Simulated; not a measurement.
**EuBe2: what a guessed cell relaxes into**

Aim: relax a trial structure of EuBe2 and see where it ends.

Method: DFT PBE, scalar-relativistic, plane waves, PAW.

1 further run of the same task is left out (it didn't finish).

### 1 The starting structure

Symmetry: Pn-3m, No. 224, cubic system. The conventional cell has a = 4.628 Å, b = 4.628 Å, c = 4.628 Å, α = 90.00°, β = 90.00°, γ = 90.00°. Eu (site symmetry -43m) is surrounded by 4 Be at 2.00 Å. Around Be (site symmetry -3m) lie 2 Eu at 2.00 Å.

Coordinates:

```
CELL_PARAMETERS angstrom
4.62803 0.00000 0.00000
0.00000 4.62803 0.00000
0.00000 0.00000 4.62803
ATOMIC_POSITIONS crystal
Eu 0.00000 0.00000 0.00000
Eu 0.50000 0.50000 0.50000
Be 0.75000 0.75000 0.75000
Be 0.25000 0.25000 0.75000
Be 0.25000 0.75000 0.25000
Be 0.75000 0.25000 0.25000
```

The cell is invented: random cell by space group and Wyckoff sites (Pn-3m, No. 224). The dimensions are guesses.

### 2 Probe: one point on a coarse mesh

input.yaml

```yaml
crystal:
  lattice:
    - [4.62802556, 0.0, 0.0]
    - [0.0, 4.62802556, 0.0]
    - [0.0, 0.0, 4.62802556]
  atoms:
    - { symbol: Eu, position: [0.0, 0.0, 0.0], spin: 7.0 }
    - { symbol: Eu, position: [0.5, 0.5, 0.5], spin: 7.0 }
    - { symbol: Be, position: [0.75, 0.75, 0.75] }
    - { symbol: Be, position: [0.25, 0.25, 0.75] }
    - { symbol: Be, position: [0.25, 0.75, 0.25] }
    - { symbol: Be, position: [0.75, 0.25, 0.25] }
basis:
  ecutwfc: 420
kpoints:
  mp_grid: { grid: [4, 4, 4] }
hamiltonian:
  xc: pbe
scf:
  occupations: { method: gaussian, width: 0.1 }
  lower_state_search: "off"
output:
  forces: true
  stress: true
  eigenvalues: true
  populations: true
magnetization:
  spin_polarized: true
```

On the command line:

```bash
$ dft run input.yaml --threads 1 --pin off --max-ram 2560MiB --backend cpu --events-out ev --progress --plain --runs-dir out
```

What it wrote, shortened:

```text
Warning: RAYON_NUM_THREADS=1 ignored (pool sized by the plan → 1); use --threads N
Eu: projections on atomic orbitals take those of the free atom [Kr 4d10] 4f7 5s2 5p6 5d0 6s2, of charge +0.00 (hamiltonian.pseudopotentials.projection_atoms); the dataset's partial waves leave at most 1.0e-3 of an orbital's norm unspanned inside its sphere
[...]
Pseudopotentials: kind: paw
Pseudopotential: Eu, paw, valence charge 17, recommended cutoff 420 eV (normal), Eu.paw
Pseudopotential: Be, paw, valence charge 2, recommended cutoff 420 eV (normal), Be.paw
Functional definition: PBE
[...]
Crystal: 6 atoms, lattice volume = 99.126 Å³
Basis set: ecut = 420 eV, 1935 PW (Γ), exchange–correlation on 64×64×64 points (8 copies of the dense FFT grid, shifted against one another)
Bands: 34, of which v1, the nominal top of the filled ones, is band 21 counted from 1 (20 counted from 0)
Symmetry: 48 space group operations
Space group: Pn-3m (ITA 224), of the structure as read, at distance tolerance 4.6e-5 Å
Magnetic group: BNS 224.110 (UNI 1612), of the structure as read, at distance tolerance 4.6e-5 Å
k-points: 10 of 64
[...]
Starting moments: Σ|m| = 14 μB on 2 of 6 sites
[...]
SCF iter   1: F=—  HF=-17878.994081 eV  |F-HF|=—  |Δ(HF+E_count)|=         —  Δρ=2.20e-1 (↑2.20e-1 ↓2.16e-1)  dr2=1.42e0  dr2_m=4.29e1  M=14.682 μB ∫|m|=14.683 μB  β_m=1.00  ethr=3.10e-3  ⟨swp⟩=6.5  Hψ=3063  notcnv=0
[...]
SCF converged after 16 iterations
Magnetization: 14.1210 μB (28.0605 up, 13.9395 down)
Absolute magnetization: 14.1828 μB (∫|ρ↑−ρ↓|, with the PAW one-centre terms)
Spin contamination: 0.0371 ħ² per cell (⟨S²⟩ above its minimum at these occupations)
Per-site moments (μB) at R_I (Å): [(6.178261474927585, 0.8266474640167638), (6.178261474927585, 0.8266474640167636), (0.08554765428568704, 0.8266474640167636), (0.08554765428568718, 0.8266474640167636), (0.08554765428568707, 0.8266474640167636), (0.08554765428568713, 0.8266474640167636)]
Free energy (F): -17883.070565 eV
[...]
E sigma→0 (E₀):  -17883.065779 eV
Entropy (-TS):   -0.009572 eV (-1.595 meV/atom)
Fermi energy:    9.602584 eV
[...]
--- Forces (eV/Å), atoms counted from 1 ---
  atom   1  Eu     0.00000000     0.00000000    -0.00000000
  atom   2  Eu     0.00000000     0.00000000     0.00000000
  atom   3  Be     0.00000000    -0.00000000    -0.00000000
  atom   4  Be     0.00000000    -0.00000000    -0.00000000
  atom   5  Be     0.00000000    -0.00000000     0.00000000
  atom   6  Be     0.00000000    -0.00000000     0.00000000
[...]
--- Stress (GPa, compression-positive) ---
       26.441410       0.000000       0.000000
        0.000000      26.441410       0.000000
        0.000000       0.000000      26.441410
  P = ⅓ Tr σ = 26.4414 GPa (264.414 kbar)
--- Band table (eV; the first three rows and the last of 20) ---
[...]
--- Löwdin populations: 6 sites ---
  site symbol       q [e]    m [muB]
     0     Eu     19.3356     7.0479
     1     Eu     19.3356     7.0479
     2     Be      0.6353    -0.0019
     3     Be      0.6353    -0.0019
     4     Be      0.6353    -0.0019
     5     Be      0.6353    -0.0019
  spilling = 0.018754 (of n_electrons = 42.000000)
```

Run time: 7.8 s. Hardware: 1 thread of Arm Neoverse V2, shared host; peak memory 0.37 GiB.

Per atom:

```csv
atom,moment in the atom's sphere (μB),Löwdin electrons
Eu1,6.18,19.34
Eu2,6.18,19.34
Be3,0.09,0.64
Be4,0.09,0.64
Be5,0.09,0.64
Be6,0.09,0.64
```

The Löwdin counts miss 0.79 of the 42 electrons, which the atomic orbitals do not span, so they are no charges.

The probe gives pressure 26.4 GPa, largest force 0.00 eV/Å, gap on this mesh none (metal). A cheap, loose relaxation comes first.

### 3 A loose first relaxation

Edit input.yaml of step 2 so:

```diff
@@ -28 +28,6 @@
   spin_polarized: true
+relax:
+  adjacent_minimum: "off"
+  f_tol: 0.04
+  max_steps: 70
+  cell: { stress_tol: 0.4 }
```

On the command line:

```bash
$ dft run input.yaml --threads 1 --pin off --max-ram 2560MiB --backend cpu --events-out ev --progress --plain --runs-dir out
```

What it wrote:

```text
Warning: RAYON_NUM_THREADS=1 ignored (pool sized by the plan → 1); use --threads N
Eu: projections on atomic orbitals take those of the free atom [Kr 4d10] 4f7 5s2 5p6 5d0 6s2, of charge +0.00 (hamiltonian.pseudopotentials.projection_atoms); the dataset's partial waves leave at most 1.0e-3 of an orbital's norm unspanned inside its sphere
Engine: dft, aarch64-unknown-linux-gnu
[... 4 set-up lines as earlier in the session ...]
  parameter kappa = 0.804
  parameter beta = 0.06672455060314922
  exchange = pbe_x(kappa = kappa, mu = beta*pi^2/3)
  correlation = pbe_c(beta = beta)
Crystal: 6 atoms, lattice volume = 99.126 Å³
Basis set: ecut = 420 eV, 1935 PW (Γ), exchange–correlation on 64×64×64 points (8 copies of the dense FFT grid, shifted against one another)
Bands: 34, of which v1, the nominal top of the filled ones, is band 21 counted from 1 (20 counted from 0)
[... 2 set-up lines as earlier in the session ...]
Magnetic group: BNS 224.110 (UNI 1612), of the structure as read, at distance tolerance 4.6e-5 Å
k-points: 10 of 64
Non-local potential: Eu, projectors of the file, l = 0: 3, l = 1: 2, l = 2: 2, l = 3: 3
Non-local potential: Be, projectors of the file, l = 0: 2, l = 1: 2, l = 2: 1
PAW form: soft (Blöchl's): semilocal exchange-correlation on the pseudo side does not see the compensation charge
PAW one-centre angular grid: Eu, 590 points (default); XC on 64 Gauss nodes
PAW one-centre angular grid: Be, 110 points (default); XC on 64 Gauss nodes
Initial density: superposition of atomic densities (chi_scale 0.1, normalization cell)
Starting moments: Σ|m| = 14 μB on 2 of 6 sites
Initial wavefunctions: pseudopotential atomic-orbital guess
Functional: x = pbe(κ = 0.804, μ = 0.2195149727645171), c = pbe(β = 0.06672455060314922)
SCF iter   1: F=—  HF=-17878.994081 eV  |F-HF|=—  |Δ(HF+E_count)|=         —  Δρ=2.20e-1 (↑2.20e-1 ↓2.16e-1)  dr2=1.42e0  dr2_m=4.29e1  M=14.682 μB ∫|m|=14.683 μB  β_m=1.00  ethr=3.10e-3  ⟨swp⟩=6.5  Hψ=3063  notcnv=0
preconditioner: auto → Kerker (q_TF=auto, 2.364 Å⁻¹)  [metal: Δε(μ)=0.033 eV  Ē_g=9.167 eV  σ=0.100 eV  W_gap=0.18  n_scr=26 (ndim 8)  ℏωp=23.0 eV  f_vac=0.000  D(μ)=4.49/eV (n_scr^D=32)]
spin=Collinear: Kerker preconditioning applied to the charge; magnetization (m = ρ↑ − ρ↓) channel mixes plain (no charge-response kernel on spin).
SCF iter   2: F=—  HF=-17869.338743 eV  |F-HF|=—  |Δ(HF+E_count)|=    9.66e0  Δρ=2.58e-2 (↑2.50e-2 ↓2.58e-2)  dr2=8.27e-1  dr2_m=3.73e-1  M=14.233 μB ∫|m|=14.293 μB  β_m=1.00  ethr=3.10e-3  ⟨swp⟩=3.0  Hψ=1853  notcnv=0  defer=27
SCF iter   3: F=—  HF=-17872.820597 eV  |F-HF|=—  |Δ(HF+E_count)|=    3.48e0  Δρ=1.08e-2 (↑1.08e-2 ↓3.40e-3)  dr2=1.43e-1  dr2_m=1.84e-2  M=14.028 μB ∫|m|=14.087 μB  β_m=0.30  ethr=1.97e-3  ⟨swp⟩=3.6  Hψ=1496  notcnv=0  defer=26
SCF iter   4: F=—  HF=-17877.843592 eV  |F-HF|=—  |Δ(HF+E_count)|=    5.02e0  Δρ=8.49e-3 (↑8.49e-3 ↓4.04e-3)  dr2=9.80e-2  dr2_m=1.07e-2  M=14.125 μB ∫|m|=14.193 μB  β_m=1.00  ethr=3.40e-4  ⟨swp⟩=2.1  Hψ=1399  notcnv=0  defer=34
SCF iter   5: F=—  HF=-17880.534725 eV  |F-HF|=—  |Δ(HF+E_count)|=    2.69e0  Δρ=8.35e-3 (↑8.35e-3 ↓4.42e-3)  dr2=1.05e-1  dr2_m=6.30e-3  M=14.109 μB ∫|m|=14.174 μB  β_m=1.00  ethr=2.33e-4  ⟨swp⟩=2.7  Hψ=1412  notcnv=0  defer=32
SCF iter   6: F=—  HF=-17881.993853 eV  |F-HF|=—  |Δ(HF+E_count)|=    1.46e0  Δρ=5.19e-2 (↑5.19e-2 ↓3.06e-3)  dr2=2.35e0  dr2_m=5.72e-1  M=13.737 μB ∫|m|=13.787 μB  β_m=0.30  ethr=2.33e-4  ⟨swp⟩=4.3  Hψ=2043  notcnv=0  defer=32
SCF iter   7: F=—  HF=-17882.417199 eV  |F-HF|=—  |Δ(HF+E_count)|=   4.23e-1  Δρ=8.84e-3 (↑8.84e-3 ↓4.48e-3)  dr2=1.37e-1  dr2_m=5.19e-3  M=14.047 μB ∫|m|=14.099 μB  β_m=1.00  ethr=2.33e-4  ⟨swp⟩=3.1  Hψ=1523  notcnv=0  defer=31
SCF iter   8: F=—  HF=-17882.764460 eV  |F-HF|=—  |Δ(HF+E_count)|=   3.47e-1  Δρ=4.60e-3 (↑1.19e-3 ↓4.60e-3)  dr2=1.13e-2  dr2_m=6.92e-3  M=14.103 μB ∫|m|=14.161 μB  β_m=1.00  ethr=2.33e-4  ⟨swp⟩=2.0  Hψ=1155  notcnv=0  defer=31
SCF iter   9: F=—  HF=-17882.883849 eV  |F-HF|=—  |Δ(HF+E_count)|=   1.19e-1  Δρ=1.35e-3 (↑4.88e-4 ↓1.35e-3)  dr2=9.07e-4  dr2_m=6.21e-4  M=14.114 μB ∫|m|=14.175 μB  β_m=1.00  ethr=2.69e-5  ⟨swp⟩=2.1  Hψ=1149  notcnv=0  defer=31
SCF iter  10: F=—  HF=-17882.969386 eV  |F-HF|=—  |Δ(HF+E_count)|=   8.55e-2  Δρ=1.86e-4 (↑1.66e-4 ↓1.86e-4)  dr2=3.47e-5  dr2_m=1.84e-5  M=14.116 μB ∫|m|=14.177 μB  β_m=0.30  ethr=2.16e-6  ⟨swp⟩=2.1  Hψ=1197  notcnv=0  defer=31
Mixer restart at iter 10: flushing history
spin-set hold released at iteration 10 (site moments contracting): the magnetisation degrees of freedom join the quasi-Newton model from the next iteration; the mixer history was flushed
SCF iter  11: F=—  HF=-17883.019631 eV  |F-HF|=—  |Δ(HF+E_count)|=   5.02e-2  Δρ=4.57e-4 (↑4.57e-4 ↓3.10e-4)  dr2=2.81e-4  dr2_m=4.57e-5  M=14.119 μB ∫|m|=14.181 μB  β_m=0.65  ethr=8.26e-8  ⟨swp⟩=3.1  Hψ=1472  notcnv=0  defer=31
SCF iter  12: F=—  HF=-17883.074786 eV  |F-HF|=—  |Δ(HF+E_count)|=   5.52e-2  Δρ=5.44e-3 (↑5.44e-3 ↓1.86e-4)  dr2=2.39e-2  dr2_m=6.92e-3  M=14.099 μB ∫|m|=14.157 μB  β_m=0.42  ethr=8.26e-8  ⟨swp⟩=4.0  Hψ=2068  notcnv=0  defer=31
SCF iter  13: F=—  HF=-17883.070570 eV  |F-HF|=—  |Δ(HF+E_count)|=   4.22e-3  Δρ=1.01e-3 (↑1.01e-3 ↓2.76e-4)  dr2=4.84e-4  dr2_m=3.66e-4  M=14.117 μB ∫|m|=14.177 μB  β_m=0.71  ethr=8.26e-8  ⟨swp⟩=3.5  Hψ=1864  notcnv=0  defer=33
SCF iter  14: F=—  HF=-17883.070561 eV  |F-HF|=—  |Δ(HF+E_count)|=   9.40e-6  Δρ=4.60e-4 (↑4.60e-4 ↓9.62e-5)  dr2=1.17e-4  dr2_m=6.82e-5  M=14.119 μB ∫|m|=14.180 μB  β_m=0.86  ethr=8.26e-8  ⟨swp⟩=2.1  Hψ=994  notcnv=0  defer=33
SCF iter  15: F=—  HF=-17883.070550 eV  |F-HF|=—  |Δ(HF+E_count)|=   1.03e-5  Δρ=2.41e-5 (↑2.41e-5 ↓5.36e-6)  dr2=4.55e-7  dr2_m=1.45e-7  M=14.121 μB ∫|m|=14.182 μB  β_m=0.83  ethr=8.26e-8  ⟨swp⟩=2.0  Hψ=952  notcnv=0  defer=33
SCF iter  16: F=-17883.070565 eV  HF=-17883.070565 eV  |F-HF|=4.58e-8  |Δ(HF+E_count)|=   1.47e-5  Δρ=7.30e-6 (↑7.30e-6 ↓2.75e-6)  dr2=7.29e-8  dr2_m=1.17e-8  M=14.121 μB ∫|m|=14.183 μB  ethr=2.38e-10  ⟨swp⟩=9.4  Hψ=3754  notcnv=0
SCF 1 converged in 16 iterations: F = -17883.070565 eV  dr2 = 7.29e-8
relax step   1: F+E_penalty+E_count = -17883.07056500 eV  Δ(F+E_penalty+E_count) = +0.000e0 eV  max|allowed force component| = 4.819e-19 eV/Å  Δτ_max = 0.0000 Å  P = +26.441 GPa  Ω = 99.126 Å³  (16 SCF iters, dr2 threshold 1.00e-7 eV, accepted)
[... from here on, the SCF cycles and remarks between the steps are left out ...]
relax step   2: F+E_penalty+E_count = -17885.13020545 eV  Δ(F+E_penalty+E_count) = -2.060e0 eV  max|allowed force component| = 1.797e-17 eV/Å  Δτ_max = 0.0000 Å  P = +17.773 GPa  Ω = 114.341 Å³  energy of the carried Pulay correction = -4.026e-3 eV  (10 SCF iters, dr2 threshold 6.00e-7 eV, accepted)
relax step   3: F+E_penalty+E_count = -17886.69856989 eV  Δ(F+E_penalty+E_count) = -1.568e0 eV  max|allowed force component| = 1.817e-17 eV/Å  Δτ_max = 0.0000 Å  P = +12.702 GPa  Ω = 131.039 Å³  energy of the carried Pulay correction = -7.837e-3 eV  (10 SCF iters, dr2 threshold 6.00e-7 eV, accepted)
relax step   4: F+E_penalty+E_count = -17887.89192421 eV  Δ(F+E_penalty+E_count) = -1.193e0 eV  max|allowed force component| = 1.214e-17 eV/Å  Δτ_max = 0.0000 Å  P = +7.742 GPa  Ω = 149.777 Å³  energy of the carried Pulay correction = -1.152e-2 eV  (11 SCF iters, dr2 threshold 6.00e-7 eV, accepted)
relax step   5: F+E_penalty+E_count = -17888.50967677 eV  Δ(F+E_penalty+E_count) = -6.178e-1 eV  max|allowed force component| = 6.602e-18 eV/Å  Δτ_max = 0.0000 Å  P = +2.168 GPa  Ω = 169.689 Å³  energy of the carried Pulay correction = -1.488e-2 eV  (11 SCF iters, dr2 threshold 6.00e-7 eV, accepted)
relax step   6: F+E_penalty+E_count = -17888.55544617 eV  Δ(F+E_penalty+E_count) = -4.577e-2 eV  max|allowed force component| = 1.927e-17 eV/Å  Δτ_max = 0.0000 Å  P = -0.540 GPa  Ω = 178.929 Å³  energy of the carried Pulay correction = -1.629e-2 eV  (8 SCF iters, dr2 threshold 6.00e-7 eV, accepted)
relax step   7: F+E_penalty+E_count = -17888.55877704 eV  Δ(F+E_penalty+E_count) = -3.331e-3 eV  max|allowed force component| = 1.147e-17 eV/Å  Δτ_max = 0.0000 Å  P = +0.030 GPa  Ω = 177.008 Å³  energy of the carried Pulay correction = -1.601e-2 eV  (6 SCF iters, dr2 threshold 6.00e-7 eV, accepted)
relax step   8: F+E_penalty+E_count = -17889.11659068 eV  Δ(F+E_penalty+E_count) = -5.578e-1 eV  max|allowed force component| = 1.099e-17 eV/Å  Δτ_max = 0.0000 Å  P = +4.854 GPa  Ω = 177.008 Å³  stress off target by 4.85e0 GPa  SCF on the basis re-selected at this cell (its energy is not comparable with the rows above)  (9 SCF iters)
relax step   9: F+E_penalty+E_count = -17889.51506734 eV  Δ(F+E_penalty+E_count) = -3.985e-1 eV  max|allowed force component| = 7.806e-18 eV/Å  Δτ_max = 0.0000 Å  P = +3.548 GPa  Ω = 192.531 Å³  energy of the carried Pulay correction = -3.014e-3 eV  (11 SCF iters, dr2 threshold 6.00e-7 eV, accepted)
relax step  10: F+E_penalty+E_count = -17889.95777567 eV  Δ(F+E_penalty+E_count) = -4.427e-1 eV  max|allowed force component| = 5.782e-18 eV/Å  Δτ_max = 0.0000 Å  P = +2.479 GPa  Ω = 215.993 Å³  energy of the carried Pulay correction = -7.255e-3 eV  (12 SCF iters, dr2 threshold 6.00e-7 eV, accepted)
relax step  11: F+E_penalty+E_count = -17890.25398594 eV  Δ(F+E_penalty+E_count) = -2.962e-1 eV  max|allowed force component| = 4.626e-18 eV/Å  Δτ_max = 0.0000 Å  P = +1.511 GPa  Ω = 241.286 Å³  energy of the carried Pulay correction = -1.144e-2 eV  (13 SCF iters, dr2 threshold 6.00e-7 eV, accepted)
relax step  12: F+E_penalty+E_count = -17890.41039730 eV  Δ(F+E_penalty+E_count) = -1.564e-1 eV  max|allowed force component| = 1.022e-17 eV/Å  Δτ_max = 0.0000 Å  P = +0.248 GPa  Ω = 268.481 Å³  energy of the carried Pulay correction = -1.555e-2 eV  (9 SCF iters, dr2 threshold 6.00e-7 eV, accepted)
relax step  13: F+E_penalty+E_count = -17890.48817045 eV  Δ(F+E_penalty+E_count) = -7.777e-2 eV  max|allowed force component| = 1.137e-17 eV/Å  Δτ_max = 0.0000 Å  P = +0.805 GPa  Ω = 268.481 Å³  stress off target by 8.05e-1 GPa  SCF on the basis re-selected at this cell (its energy is not comparable with the rows above)  (9 SCF iters)
relax step  14: F+E_penalty+E_count = -17890.54936715 eV  Δ(F+E_penalty+E_count) = -6.120e-2 eV  max|allowed force component| = 6.746e-18 eV/Å  Δτ_max = 0.0000 Å  P = +0.251 GPa  Ω = 288.519 Å³  energy of the carried Pulay correction = -3.021e-3 eV  (10 SCF iters, dr2 threshold 6.00e-7 eV, accepted)
relax step  15: F+E_penalty+E_count = -17890.55699509 eV  Δ(F+E_penalty+E_count) = -7.628e-3 eV  max|allowed force component| = 2.072e-17 eV/Å  Δτ_max = 0.0000 Å  P = +0.045 GPa  Ω = 298.612 Å³  energy of the carried Pulay correction = -4.414e-3 eV  (12 SCF iters, accepted)
relax step  16: F+E_penalty+E_count = -17890.56147432 eV  Δ(F+E_penalty+E_count) = -4.479e-3 eV  max|allowed force component| = 1.937e-17 eV/Å  Δτ_max = 0.0000 Å  P = +0.045 GPa  Ω = 298.612 Å³  stress off target by 4.52e-2 GPa  SCF on the basis re-selected at this cell (its energy is not comparable with the rows above)  (6 SCF iters)
basis re-selected at this cell: Δ(F+E_penalty+E_count) = -4.479e-3 eV, ΔP = -0.000 GPa vs the last step (what re-selecting the basis moved, of the pressure what is left beyond the Pulay correction that the steps carried, after the strain that the cell walked since its last selection, with what the two solves' SCF thresholds leave and, on support functions, any second-order correction that the steps lacked; it is no measure of the basis error at this ecutwfc). This SCF's stress stands 4.52e-2 GPa from its target on what of the cell is left free (relax.cell.stress_tol is 4.00e-1 GPa) and its largest allowed force component is 1.94e-17 eV/Å (relax.f_tol is 4.00e-2 eV/Å): within both
SCF converged after 6 iterations
Magnetization: 17.4403 μB (29.7202 up, 12.2798 down)
Absolute magnetization: 17.4403 μB (∫|ρ↑−ρ↓|, with the PAW one-centre terms)
Spin contamination: 0.0131 ħ² per cell (⟨S²⟩ above its minimum at these occupations)
Per-site moments (μB) at R_I (Å): [(6.928955678286601, 1.19387956860462), (6.928955678286602, 1.193879568604619), (0.27199789952752873, 1.193879568604619), (0.27199789952752834, 1.1938795686046195), (0.271997899527529, 1.1938795686046197), (0.27199789952752873, 1.1938795686046195)]
Free energy (F): -17890.561474 eV
Harris-Foulkes:  -17890.561474 eV  (|F-HF|=5.56e-9)
Internal energy: -17890.524143 eV  (E = F + TS)
E sigma→0 (E₀):  -17890.542809 eV
Entropy (-TS):   -0.037331 eV (-6.222 meV/atom)
Fermi energy:    1.457602 eV
--- Per-component energies (eV) ---
  E_band       = -360.071253
  E_kinetic    = 750.145322
  E_local      = -6277.502810  (includes V_loc(G=0)·N_el)
  E_nonlocal   = 974.884295
  E_hartree    = 2553.694166
  E_xc         = -414.213249
  E_vxc        = -463.427422  (∫ρ·V_xc dr)
  E_paw        = -13015.221891  (= ΣΔE_a)
  E_vpaw       = -451.562631  (= ΣTr[D̂ρ^β])
  E_aug_tail   = -0.000002  (compensation charges beyond the density's cutoff)
  E_ewald      = -2462.309974
  E_smearing   = -0.037331  (= −TS)
  E_closure    = 0.000000  (closes the sum)
  Σ components = -17890.561474   (vs F -17890.561474, Δ=0.00e0)
--- Forces (eV/Å), atoms counted from 1 ---
  atom   1  Eu    -0.00000000    -0.00000000     0.00000000
  atom   2  Eu     0.00000000     0.00000000    -0.00000000
  atom   3  Be     0.00000000     0.00000000     0.00000000
  atom   4  Be     0.00000000     0.00000000     0.00000000
  atom   5  Be    -0.00000000    -0.00000000    -0.00000000
  atom   6  Be     0.00000000     0.00000000    -0.00000000
  max |Σ_I F_I| component: 2.27e-30 eV/Å
--- Stress (GPa, compression-positive) ---
        0.045213       0.000000       0.000000
        0.000000       0.045213       0.000000
        0.000000       0.000000       0.045213
  P = ⅓ Tr σ = 0.0452 GPa (0.452 kbar)
--- Band table (eV; the first three rows and the last of 20) ---
  k-point 0 ↑: bands = ["-40.2438", "-40.2438", "-19.0494", "-19.0494", "-19.0494", "-19.0484", "-19.0484", "-19.0484", "-2.7302", "-0.8495", "-0.8495", "-0.8495", "0.1110", "0.7429", "0.7429", "0.8734", "0.8734", "0.8734", "0.8768", "0.8768", "0.8768", "0.9253", "0.9295", "0.9295", "0.9295", "0.9665", "0.9665", "0.9665", "1.0700", "1.6304", "1.6304", "1.6304", "3.0941", "3.0941"]
[... 3 lines left out ...]
--- Relaxed structure (13 steps of the walk, 13 accepted, 3 SCFs on fresh bases) ---
  F+E_penalty+E_count = -17890.56147432 eV   max|allowed force component| = 1.937e-17 eV/Å   (the final SCF, on the basis selected at the relaxed cell)
  cell:  # Å, volume = 298.6124 Å³
    - [6.683992148498149, -8.92347540899419e-33, 3.402476235084116e-33]
    - [-6.227173486852063e-33, 6.683992148498148, 2.5679065925163143e-34]
    - [1.5407439555097887e-33, 0.0, 6.683992148498149]
  atoms:
    - { symbol: Eu, position: [-5.68233178943796e-34, -7.999636265050469e-35, -5.820685570254428e-35] }
    - { symbol: Eu, position: [0.49999999999999994, 0.49999999999999994, 0.49999999999999994] }
    - { symbol: Be, position: [0.7499999999999998, 0.7499999999999999, 0.7499999999999998] }
    - { symbol: Be, position: [0.24999999999999997, 0.24999999999999997, 0.7499999999999998] }
    - { symbol: Be, position: [0.24999999999999997, 0.7499999999999999, 0.24999999999999997] }
    - { symbol: Be, position: [0.7499999999999998, 0.24999999999999997, 0.24999999999999997] }
--- Löwdin populations: 6 sites ---
  site symbol       q [e]    m [muB]
     0     Eu     17.5376     8.1583
     1     Eu     17.5376     8.1583
     2     Be      1.4255     0.0186
     3     Be      1.4255     0.0186
     4     Be      1.4255     0.0186
     5     Be      1.4255     0.0186
  spilling = 0.029114 (of n_electrons = 42.000000)
```

Run time: 2.5 min. Hardware: 1 thread of Arm Neoverse V2, shared host; peak memory 0.57 GiB.

Step by step:

| step | E - E(step 1) (eV/cell) | largest force component (eV/Å) | pressure (GPa) | volume (Å³) |
| --- | --- | --- | --- | --- |
| 1 | 0.0000 | 0.0000 | 26.44 | 99.13 |
| 2 | -2.0596 | 0.0000 | 17.77 | 114.34 |
| 3 | -3.6280 | 0.0000 | 12.70 | 131.04 |
| 4 | -4.8214 | 0.0000 | 7.74 | 149.78 |
| 5 | -5.4391 | 0.0000 | 2.17 | 169.69 |
| 6 | -5.4849 | 0.0000 | -0.54 | 178.93 |
| 7 | -5.4882 | 0.0000 | 0.03 | 177.01 |
| 8 | -6.0460 | 0.0000 | 4.85 | 177.01 |
| 9 | -6.4445 | 0.0000 | 3.55 | 192.53 |
| 10 | -6.8872 | 0.0000 | 2.48 | 215.99 |
| 11 | -7.1834 | 0.0000 | 1.51 | 241.29 |
| 12 | -7.3398 | 0.0000 | 0.25 | 268.48 |
| 13 | -7.4176 | 0.0000 | 0.80 | 268.48 |
| 14 | -7.4788 | 0.0000 | 0.25 | 288.52 |
| 15 | -7.4864 | 0.0000 | 0.05 | 298.61 |
| 16 | -7.4909 | 0.0000 | 0.05 | 298.61 |

Step 1 is the start. Steps 8, 13, 16 each repeat the geometry before them on a plane-wave basis chosen anew, so the energy can jump there without any move.

|  | before | after | change |
| --- | --- | --- | --- |
| a (Å) | 4.628 | 6.684 | +44.4 % |
| b (Å) | 4.628 | 6.684 | +44.4 % |
| c (Å) | 4.628 | 6.684 | +44.4 % |
| volume (Å³/atom) | 16.52 | 49.77 | +201.2 % |
| shortest distance (Å) | 2.004 | 2.894 | +44.4 % |
| space group (0.01 Å) | Pn-3m | Pn-3m | same |

Forces and stress were held to the start's 48 operations: a distortion of lower symmetry was not tested.

By site:

```csv
atom,moment in the atom's sphere (μB),Löwdin electrons
Eu1,6.93,17.54
Eu2,6.93,17.54
Be3,0.27,1.43
Be4,0.27,1.43
Be5,0.27,1.43
Be6,0.27,1.43
```

The Löwdin counts miss 1.22 of the 42 electrons, which the atomic orbitals do not span, so they are no charges.

[end of part 1 of 2]
